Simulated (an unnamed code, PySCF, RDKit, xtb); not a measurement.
# C2H6CdFN: which of the isomers drawn lies lowest?, part 2 of 2

A sample of isomers of C2H6CdFN is drawn. Aim: find which of them has the lowest free energy at 298.15 K, then its properties. The sample is small against all isomers, and the most stable one of this formula need not be in it. One structure proposed beforehand is put among the starts (marked given), to see whether the search confirms or beats it.

xtb, the unnamed code and PySCF; isolated molecules.

## Step 11: c525t at CCSD(T)/def2-SVP

File input.yaml:

```yaml
crystal:
  periodic: [false, false, false]
  atoms:
    - {symbol: C, position_ang: [-1.198869, -0.359387, 0.402846]}
    - {symbol: C, position_ang: [1.126453, -0.573641, -0.149190]}
    - {symbol: Cd, position_ang: [-0.299914, 1.783686, -1.857198]}
    - {symbol: F, position_ang: [0.202088, 2.285655, 0.064250]}
    - {symbol: "N", position_ang: [-0.193779, -0.287515, -0.606359]}
    - {symbol: H, position_ang: [-1.108415, 0.577509, 0.990754]}
    - {symbol: H, position_ang: [-1.067771, -1.218187, 1.085978]}
    - {symbol: H, position_ang: [-2.204489, -0.387749, -0.042945]}
    - {symbol: H, position_ang: [1.471459, 0.339939, 0.378017]}
    - {symbol: H, position_ang: [1.805820, -0.757584, -0.995023]}
    - {symbol: H, position_ang: [1.167318, -1.423902, 0.555633]}
basis:
  gaussian:
    orbitals: def2-SVP
magnetization:
  spin_polarized: true
  initial_magnetization: 2
correlation:
  method: ccsd_t
  frozen_orbitals: {C: 1, Cd: 0, "N": 1, H: 0, F: 1}
scf:
  omitted_lower_state_checks: [cluster_reference]
```

Run with:

```console
dft run input.yaml --threads 2 --pin off --max-ram 5220MiB --events-out events.jsonl --progress --plain --runs-dir runs
```

The log of the run (excerpt; [...] marks lines left out):

```text
Warning: RAYON_NUM_THREADS=2 ignored (pool sized by the plan → 2); use --threads N
Functional definition: HF
  name "HF"
[...]
1204 factors; integrals over basis functions are off by at most 1.5e-3 eV
[...]
mean field -10877.19595568 eV, -399.7295785431 hartree, gradient 1.7e-6 eV, S^2 2.017086; 0 other end points of the search recorded, 0 dependent functions left out
4 core orbitals not correlated: weight in the atoms' cores, before any rotation towards them, 1.000 or more for the frozen orbitals, at most 0.000 for the correlated occupied ones
reference -10877.19595568 eV, -399.7295785431 hartree; 24, 22 occupied and 89, 91 virtual orbitals, 1204 factors
second order -26.47863053 eV of doubles, -0.00000000 eV of singles
cycle   1  -26.61664200 eV  change   -1.4e-1 eV  update   1.3e-1
[...]
cycle  13  -27.40772973 eV  change   -1.9e-5 eV  update   4.6e-5
perturbative correction -0.64925489 eV, -0.0238596770 hartree
Total energy: -10905.25294029 eV, -400.7606537099 hartree
Checks for a lower state left out: cluster_reference
```

Run time: 3.5 min. Hardware: 2 threads of Arm Neoverse V1, shared host; peak memory 2.1 GiB.

## Step 12: The ranking

Energies in kcal/mol from c525; G adds the thermal terms to the CCSD(T)/def2-SVP + MP2/def2-TZVPP - MP2/def2-SVP energy. The columns left of the relaxed level are at the tight-binding geometries.

| label | SMILES | spin | r2SCAN-D4/def2-SVP | PBE0-D4/def2-SVP | HF/def2-SVP | MP2/def2-SVP | CCSD(T)/def2-SVP + MP2/def2-TZVPP - MP2/def2-SVP | G | share at equilibrium | T1 |
| --- | --- | --- | --- | --- | --- | --- | --- | --- | --- | --- |
| c525 | C[N](C)[Cd][F] | singlet | 0.0 | 0.0 | 0.0 | 0.0 | 0.0 | 0.0 | 100.0 % | 0.016 |
| c525t | C[N](C)[Cd][F] | triplet | 12.7 | 32.5 | 7.8 | 39.7 | 39.0 | 35.8 | < 0.1 % | 0.017 |
| c075 | [CH2][CH3].[NH][Cd][F] ‡ | triplet | 75.9 | 72.9 | 47.6 | 80.0 | 73.0 | 66.3 | < 0.1 % | 0.018 |

‡ marks the bonded skeleton alone, with all bonds drawn single: no Lewis structure was assigned that passes a check against the bond lengths.

Lowest found: c525, `C[N](C)[Cd][F]`, a singlet. Bond lengths: Cd3–F4 1.929 Å, C1–N5 1.439 Å, C2–N5 1.439 Å, Cd3–N5 1.996 Å, C1–H6 1.113 Å, C1–H7 1.109 Å, C1–H8 1.102 Å, C2–H9 1.113 Å, C2–H10 1.102 Å, C2–H11 1.109 Å. Some angles: F4–Cd3–N5 175.3°, C1–N5–C2 112.7°, C1–N5–Cd3 119.6°, C2–N5–Cd3 119.6°, N5–C1–H6 114.4°, N5–C1–H7 110.2°, N5–C1–H8 111.5°, N5–C2–H9 114.4°, N5–C2–H10 111.5°, N5–C2–H11 110.2°.

```xyz
11

C    -1.1772   -0.4521    0.5231
C     1.1445   -0.6667   -0.0269
Cd   -0.0832    1.8752   -0.9848
F    -0.1067    3.6361   -1.7708
N    -0.0997   -0.0065   -0.3199
H    -1.0194   -0.2649    1.6088
H    -1.3228   -1.5465    0.4135
H    -2.1315    0.0225    0.2431
H     1.5217   -0.4998    1.0068
H     1.9407   -0.3541   -0.7216
H     1.0336   -1.7644   -0.1446
```

## Step 13: Density, orbitals and dipole (PBE0/def2-TZVPD)

File input.yaml:

```yaml
crystal:
  periodic: [false, false, false]
  atoms:
    - {symbol: C, position_ang: [-1.177177, -0.452052, 0.523070]}
    - {symbol: C, position_ang: [1.144516, -0.666718, -0.026906]}
    - {symbol: Cd, position_ang: [-0.083243, 1.875166, -0.984835]}
    - {symbol: F, position_ang: [-0.106684, 3.636088, -1.770796]}
    - {symbol: N, position_ang: [-0.099744, -0.006501, -0.319855]}
    - {symbol: H, position_ang: [-1.019450, -0.264939, 1.608798]}
    - {symbol: H, position_ang: [-1.322843, -1.546464, 0.413535]}
    - {symbol: H, position_ang: [-2.131470, 0.022496, 0.243114]}
    - {symbol: H, position_ang: [1.521663, -0.499797, 1.006820]}
    - {symbol: H, position_ang: [1.940696, -0.354100, -0.721609]}
    - {symbol: H, position_ang: [1.033636, -1.764358, -0.144574]}
basis:
  gaussian:
    orbitals: def2-TZVPD
hamiltonian:
  xc: pbe0
output:
  forces: true
  orbitals: {seedname: orbitals}
```

Run with:

```console
dft run input.yaml --threads 2 --pin off --max-ram 5220MiB --events-out events.jsonl --progress --plain --runs-dir runs
```

The log of the run (excerpt; [...] marks lines left out):

```text
Warning: RAYON_NUM_THREADS=2 ignored (pool sized by the plan → 2); use --threads N
[... 2 set-up lines as earlier in the session ...]
[...]
1450 factors; their error is unknown
[...]
mean field -10939.16735367 eV, -402.0069854133 hartree, gradient 3.2e-5 eV, S^2 0.000000; 0 other end points of the search recorded, 0 dependent functions left out
[...]
reference -10939.16739662 eV, -402.0069869917 hartree; 27, 27 occupied and 218, 218 virtual orbitals, 1450 factors
Total energy: -10939.16739662 eV, -402.0069869917 hartree
Atom 0 at    -1.177177    -0.452052     0.523070 Å, force    -0.282195    -0.115840     0.253211 eV/Å
Atom 1 at     1.144516    -0.666718    -0.026906 Å, force     0.340593    -0.173506     0.105670 eV/Å
Atom 2 at    -0.083243     1.875166    -0.984835 Å, force     0.014553    -0.194997     0.138391 eV/Å
Atom 3 at    -0.106684     3.636088    -1.770796 Å, force    -0.004792     0.176441    -0.089366 eV/Å
Atom 4 at    -0.099744    -0.006501    -0.319855 Å, force    -0.029763     0.001387    -0.126143 eV/Å
Atom 5 at    -1.019450    -0.264939     1.608798 Å, force    -0.006938    -0.024242    -0.278577 eV/Å
Atom 6 at    -1.322843    -1.546464     0.413535 Å, force     0.070003     0.255864    -0.001531 eV/Å
Atom 7 at    -2.131470     0.022496     0.243114 Å, force     0.255259    -0.109552     0.059262 eV/Å
Atom 8 at     1.521663    -0.499797     1.006820 Å, force    -0.122132    -0.013630    -0.251225 eV/Å
Atom 9 at     1.940696    -0.354100    -0.721609 Å, force    -0.216827    -0.065904     0.171116 eV/Å
Atom 10 at     1.033636    -1.764358    -0.144574 Å, force    -0.017763     0.263981     0.019194 eV/Å
Dipole moment:     0.025836    -0.479146     0.295897 e Å
```

It took 11 s on 2 threads of Arm Neoverse V1, shared host; peak memory 0.7 GiB.

## Step 14: Electronic excitations (TD-CAM-B3LYP/def2-SVPD)

An in-house driver calls PySCF's response routines at TD-CAM-B3LYP/def2-SVPD; it has no typed input.

The log of the run:

```text
coarse grid: 43824 points
cycle   1  E = -400.2457199576  dE = -1.244e+01  |g| = 2.207e+00  |ddm| = 8.872e+00
cycle   2  E = -337.0146014726  dE =  6.323e+01  |g| = 9.674e+00  |ddm| = 8.430e+01
cycle   3  E = -401.6935115514  dE = -6.468e+01  |g| = 5.169e-01  |ddm| = 8.436e+01
cycle   4  E = -401.7249435646  dE = -3.143e-02  |g| = 8.177e-01  |ddm| = 1.816e+00
cycle   5  E = -401.8413487031  dE = -1.164e-01  |g| = 1.316e-01  |ddm| = 5.832e-01
cycle   6  E = -401.8491596355  dE = -7.811e-03  |g| = 6.532e-02  |ddm| = 3.230e-01
cycle   7  E = -401.8512507953  dE = -2.091e-03  |g| = 2.626e-02  |ddm| = 1.746e-01
cycle   8  E = -401.8516024793  dE = -3.517e-04  |g| = 1.399e-02  |ddm| = 8.063e-02
cycle   9  E = -401.8516670816  dE = -6.460e-05  |g| = 4.265e-03  |ddm| = 2.816e-02
cycle  10  E = -401.8516841061  dE = -1.702e-05  |g| = 1.750e-03  |ddm| = 1.942e-02
cycle  11  E = -401.8516861880  dE = -2.082e-06  |g| = 3.729e-04  |ddm| = 7.315e-03
final grid: 91648 points
cycle  12  E = -401.8516448562  dE = -2.107e-07  |g| = 2.982e-04  |ddm| = 2.685e-03
cycle  13  E = -401.8516448766  dE = -2.042e-08  |g| = 2.404e-04  |ddm| = 7.636e-04
cycle  14  E = -401.8516448919  dE = -1.534e-08  |g| = 3.685e-05  |ddm| = 3.051e-04
cycle  15  E = -401.8516448939  dE = -1.983e-09  |g| = 1.905e-05  |ddm| = 2.011e-04
cycle  16  E = -401.8516448942  dE = -2.970e-10  |g| = 1.251e-05  |ddm| = 8.554e-05
converged SCF energy = -401.8516448942

Static polarisability (au): isotropic 63.283, principal 49.922 57.562 82.366

Singlet excitations
state   eV       nm        f      main configurations
  1   3.6137    343.1   0.02547   H->L 0.96
  2   4.7345    261.9   0.00478   H->L+1 0.98
  3   5.0739    244.4   0.02831   H->L+2 0.95
  4   6.0313    205.6   0.02279   H->L+3 0.94
  5   6.7572    183.5   0.22134   H-1->L 0.79, H-3->L 0.09
  6   6.9165    179.3   0.01242   H-2->L 0.95
  7   6.9790    177.7   0.03788   H-3->L 0.86
  8   7.1500    173.4   0.00365   H->L+4 0.98

Triplet excitations (Tamm-Dancoff, eV): 3.0998 4.6522 4.6645
```

The roots found:

| excited state | energy (eV) | strength |
| --- | --- | --- |
| 1 | 3.614 | 0.0255 |
| 2 | 4.734 | 0.0048 |
| 3 | 5.074 | 0.0283 |
| 4 | 6.031 | 0.0228 |
| 5 | 6.757 | 0.2213 |
| 6 | 6.917 | 0.0124 |
| 7 | 6.979 | 0.0379 |
| 8 | 7.150 | 0.0037 |

## Step 15: The cation at the same geometry (PBE0/def2-TZVPD)

Edit input.yaml of step 13 so:

```diff
@@ -7,3 +7,3 @@
     - {symbol: F, position_ang: [-0.106684, 3.636088, -1.770796]}
-    - {symbol: N, position_ang: [-0.099744, -0.006501, -0.319855]}
+    - {symbol: "N", position_ang: [-0.099744, -0.006501, -0.319855]}
     - {symbol: H, position_ang: [-1.019450, -0.264939, 1.608798]}
@@ -15,8 +15,5 @@
 basis:
-  gaussian:
-    orbitals: def2-TZVPD
-hamiltonian:
-  xc: pbe0
-output:
-  forces: true
-  orbitals: {seedname: orbitals}
+  gaussian: {orbitals: def2-TZVPD}
+magnetization: {spin_polarized: true, initial_magnetization: 1}
+total_charge: 1
+hamiltonian: {xc: pbe0}
```

Run with:

```console
dft run input.yaml --threads 2 --pin off --max-ram 5220MiB --events-out events.jsonl --progress --plain --runs-dir runs
```

The log of the run:

```text
Warning: RAYON_NUM_THREADS=2 ignored (pool sized by the plan → 2); use --threads N
[... 2 set-up lines as earlier in the session ...]
  parameter a = 0.25
  parameter kappa = 0.804
  parameter beta = 0.06672455060314922
  exchange = (1 - a)*pbe_x(kappa = kappa, mu = beta*pi^2/3) + a*exact_x
  correlation = pbe_c(beta = beta)
1450 factors; their error is unknown
mean field evaluation 1: about -10904.2016 eV, gradient 8.0e1 eV
mean field evaluation 2: about -10809.5899 eV, gradient 1.7e2 eV
mean field evaluation 4: about -10927.7453 eV, gradient 3.0e1 eV
mean field evaluation 8: about -10931.1565 eV, gradient 2.6e-1 eV
mean field evaluation 16: about -10931.2240 eV, gradient 4.4e-3 eV
mean field -10931.22398576 eV, -401.7150720268 hartree, gradient 3.2e-5 eV, S^2 0.756015; 0 other end points of the search recorded, 0 dependent functions left out
reference -10931.22402898 eV, -401.7150736152 hartree; 27, 26 occupied and 218, 219 virtual orbitals, 1450 factors
Total energy: -10931.22402898 eV, -401.7150736152 hartree
```

It took 14 s on 2 threads of Arm Neoverse V1, shared host; peak memory 0.84 GiB.

Difference from the parent: 7.94 eV.

## Step 16: The anion at the same geometry (PBE0/def2-TZVPD)

Edit input.yaml of step 15 so:

```diff
@@ -7,3 +7,3 @@
     - {symbol: F, position_ang: [-0.106684, 3.636088, -1.770796]}
-    - {symbol: "N", position_ang: [-0.099744, -0.006501, -0.319855]}
+    - {symbol: N, position_ang: [-0.099744, -0.006501, -0.319855]}
     - {symbol: H, position_ang: [-1.019450, -0.264939, 1.608798]}
@@ -15,5 +15,11 @@
 basis:
-  gaussian: {orbitals: def2-TZVPD}
-magnetization: {spin_polarized: true, initial_magnetization: 1}
-total_charge: 1
-hamiltonian: {xc: pbe0}
+  gaussian:
+    orbitals: def2-TZVPD
+total_charge: -1
+magnetization:
+  spin_polarized: true
+  initial_magnetization: 1
+hamiltonian:
+  xc: pbe0
+scf:
+  lower_state_search: off
```

Run with:

```console
dft run input.yaml --threads 2 --pin off --max-ram 5220MiB --events-out events.jsonl --progress --plain --runs-dir runs
```

The log of the run (excerpt; [...] marks lines left out):

```text
Warning: RAYON_NUM_THREADS=2 ignored (pool sized by the plan → 2); use --threads N
[... 2 set-up lines as earlier in the session ...]
[...]
1450 factors; their error is unknown
[...]
mean field -10939.03161778 eV, -402.0019972115 hartree, gradient 7.0e-6 eV, S^2 0.751623; 0 other end points of the search recorded, 0 dependent functions left out
reference -10939.03166357 eV, -402.0019988941 hartree; 28, 27 occupied and 217, 218 virtual orbitals, 1450 factors
Total energy: -10939.03166357 eV, -402.0019988941 hartree
Checks for a lower state left out: stability, starts, cluster_reference, orbital_swaps, neighbouring_geometries, increment
```

Run time: 11 s. Hardware: 2 threads of Arm Neoverse V1, shared host; peak memory 0.77 GiB.

Parent less the species with the added electron: -0.14 eV. The extra electron isn't bound at this geometry, so the number measures the basis, not the molecule.

## Step 17: The triplet at the same geometry (PBE0/def2-TZVPD)

Edit input.yaml of step 16 so:

```diff
@@ -7,3 +7,3 @@
     - {symbol: F, position_ang: [-0.106684, 3.636088, -1.770796]}
-    - {symbol: N, position_ang: [-0.099744, -0.006501, -0.319855]}
+    - {symbol: "N", position_ang: [-0.099744, -0.006501, -0.319855]}
     - {symbol: H, position_ang: [-1.019450, -0.264939, 1.608798]}
@@ -15,11 +15,4 @@
 basis:
-  gaussian:
-    orbitals: def2-TZVPD
-total_charge: -1
-magnetization:
-  spin_polarized: true
-  initial_magnetization: 1
-hamiltonian:
-  xc: pbe0
-scf:
-  lower_state_search: off
+  gaussian: {orbitals: def2-TZVPD}
+magnetization: {spin_polarized: true, initial_magnetization: 2}
+hamiltonian: {xc: {name: PBE0}}
```

Run with:

```console
dft run input.yaml --threads 2 --pin off --max-ram 5220MiB --events-out events.jsonl --progress --plain --runs-dir runs
```

The log of the run (excerpt; [...] marks lines left out):

```text
Warning: RAYON_NUM_THREADS=2 ignored (pool sized by the plan → 2); use --threads N
[... 7 set-up lines as earlier in the session ...]
1450 factors; their error is unknown
mean field evaluation 1: about -10925.8817 eV, gradient 5.0e1 eV
mean field evaluation 2: about -10898.5902 eV, gradient 1.0e2 eV
mean field evaluation 4: about -10935.9661 eV, gradient 5.4e0 eV
mean field evaluation 8: about -10936.0807 eV, gradient 2.7e-1 eV
mean field evaluation 16: about -10936.1495 eV, gradient 4.5e-3 eV
mean field -10936.14953814 eV, -401.8960827382 hartree, gradient 2.8e-5 eV, S^2 2.006973; 2 other end points of the search recorded, 0 dependent functions left out
reference -10936.14958563 eV, -401.8960844834 hartree; 28, 26 occupied and 217, 219 virtual orbitals, 1450 factors
Total energy: -10936.14958563 eV, -401.8960844834 hartree
```

Run time: 18 s. Hardware: 2 threads of Arm Neoverse V1, shared host; peak memory 0.85 GiB.

It lies 3.02 eV above the singlet.

## Step 18: What came out

This closing draws on all 2 parts.

| quantity | value |
| --- | --- |
| lowest structure found | C[N](C)[Cd][F], singlet |
| next finalist | C[N](C)[Cd][F], triplet, 35.8 kcal/mol higher in G |
| share at equilibrium, among the finalists | 100.0 % |
| funnel | 9 starts, 3 minima at GFN2-xTB, 4 screening runs, 3 relaxed, 3 ranked |
| dipole moment (PBE0/def2-TZVPD) | 2.71 D |
| HOMO energy (PBE0/def2-TZVPD) | -6.10 eV |
| LUMO energy (PBE0/def2-TZVPD) | -1.43 eV |
| HOMO–LUMO gap (PBE0/def2-TZVPD) | 4.67 eV |
| lowest excitation (TD-CAM-B3LYP/def2-SVPD) | 3.61 eV (f = 0.025) |
| strongest of the states computed, same level | 6.76 eV (f = 0.221) |
| lowest triplet excitation, same level, Tamm-Dancoff | 3.10 eV |
| vertical ionisation energy | 7.94 eV |
| vertical electron affinity | -0.14 eV (unbound: the value depends on the basis) |
| vertical triplet less singlet | +3.02 eV |

**Reading.** The search ends on `C[N](C)[Cd][F]`. The margin of 35.8 kcal/mol over the next finalist is beyond the usual error of the last level; it says nothing of structures that weren't ranked. r2SCAN-D4/def2-SVP, PBE0-D4/def2-SVP, HF/def2-SVP and MP2/def2-SVP already put its bonding pattern lowest among the structures in one piece. Spin-orbit coupling, which matters for elements this heavy, is left out. The structure proposed beforehand is the winner. Lowest found is not proven lowest: the search is finite, and each finalist counts with one conformer. Only 1 drawn pattern was tried, so whole families of isomers are missing, and the result ranks this sample alone. The lowest isomer need not be the one that is made and kept in a bottle, which depends on barriers.
